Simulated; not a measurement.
**ScTeBr: from a guess to a relaxed structure**

The task: take a trial cell of ScTeBr to zero force and stress.

Computed with an electronic-structure code (DFT PBE, scalar-relativistic, plane waves, PAW, unless a step's input says otherwise).

### 1 The structure to begin with

The structure is tetragonal, space group P4mm (No. 99). Conventional cell: a = 4.308 Å, b = 4.308 Å, c = 5.132 Å, α = 90.00°, β = 90.00°, γ = 90.00°. Sc (site symmetry 4mm) has 2 Br at 2.18 to 2.95 Å and 4 Te at 3.05 Å as nearest neighbours. Te (site symmetry 4mm) is surrounded by 4 Sc at 3.05 Å. Br (site symmetry 4mm) has 1 Sc at 2.18 Å as nearest neighbours.

Coordinates:

```
CELL_PARAMETERS angstrom
4.30799 0.00000 0.00000
0.00000 4.30799 0.00000
0.00000 0.00000 5.13223
ATOMIC_POSITIONS crystal
Sc 0.50000 0.50000 0.70233
Te 0.00000 0.00000 0.72548
Br 0.50000 0.50000 0.27790
```

Recipe of the guess: random cell by space group and Wyckoff sites (P4mm, No. 99). Its size is a rough estimate.

### 2 Probe: one point on a coarse mesh

input.yaml reads:

```yaml
crystal:
  lattice:
    - [4.30799108, 0.0, 0.0]
    - [0.0, 4.30799108, 0.0]
    - [0.0, 0.0, 5.13223386]
  atoms:
    - { symbol: Sc, position: [0.5, 0.5, 0.70232515] }
    - { symbol: Te, position: [0.0, 0.0, 0.72548177] }
    - { symbol: Br, position: [0.5, 0.5, 0.2778952] }
basis:
  ecutwfc: 420
kpoints:
  mp_grid: { grid: [4, 4, 4] }
hamiltonian:
  xc: pbe
scf:
  occupations: { method: gaussian, width: 0.1 }
  lower_state_search: "off"
output:
  forces: true
  stress: true
  eigenvalues: true
```

Started as:

```console
$ dft run input.yaml --threads 1 --pin off --max-ram 2048MiB --backend cpu --events-out ev --progress --plain --runs-dir out
```

What it wrote (excerpt; [...] marks lines left out):

```text
Warning: RAYON_NUM_THREADS=1 ignored (pool sized by the plan → 1); use --threads N
[...]
Pseudopotentials: kind: paw
Pseudopotential: Sc, paw, valence charge 11, recommended cutoff 420 eV (normal), Sc.paw
Pseudopotential: Te, paw, valence charge 16, recommended cutoff 420 eV (normal), Te.paw
Pseudopotential: Br, paw, valence charge 7, recommended cutoff 420 eV (normal), Br.paw
Functional definition: PBE
[...]
Crystal: 3 atoms, lattice volume = 95.248 Å³
Basis set: ecut = 420 eV, 1881 PW (Γ), exchange–correlation on 60×60×72 points (8 copies of the dense FFT grid, shifted against one another)
Bands: 21, of which v1, the nominal top of the filled ones, is band 17 counted from 1 (16 counted from 0)
Symmetry: 8 space group operations
[...]
SCF iter   7: F=-11901.933977 eV  HF=-11901.933977 eV  |F-HF|=8.30e-8  |Δ(HF+E_count)|=   1.38e-6  Δρ=5.60e-6  dr2=3.67e-8  ethr=2.94e-10  ⟨swp⟩=6.4  Hψ=1742  notcnv=0
[...]
SCF converged after 7 iterations
Free energy (F): -11901.933977 eV
[...]
E sigma→0 (E₀):  -11901.933670 eV
Entropy (-TS):   -0.000614 eV (-0.205 meV/atom)
Fermi energy:    6.199479 eV
[...]
--- Forces (eV/Å), atoms counted from 1 ---
  atom   1  Sc     0.00000000     0.00000000     4.38098433
  atom   2  Te    -0.00000000     0.00000000     0.48821407
  atom   3  Br     0.00000000     0.00000000    -4.86919705
[...]
--- Stress (GPa, compression-positive) ---
       -3.230852       0.000000       0.000000
        0.000000      -3.230852       0.000000
        0.000000       0.000000      18.095677
  P = ⅓ Tr σ = 3.8780 GPa (38.780 kbar)
--- Band table (eV; the first three rows and the last of 18) ---
[... band rows left out ...]
[...]
```

Run time: 3.1 s. Hardware: 1 thread of Arm Neoverse V2, shared host; peak memory 0.32 GiB.

From the probe: pressure 3.9 GPa, largest force 4.87 eV/Å, gap on this mesh 0.26 eV. A guess like this is first relaxed loosely on the coarse mesh.

[end of part 1 of 3]
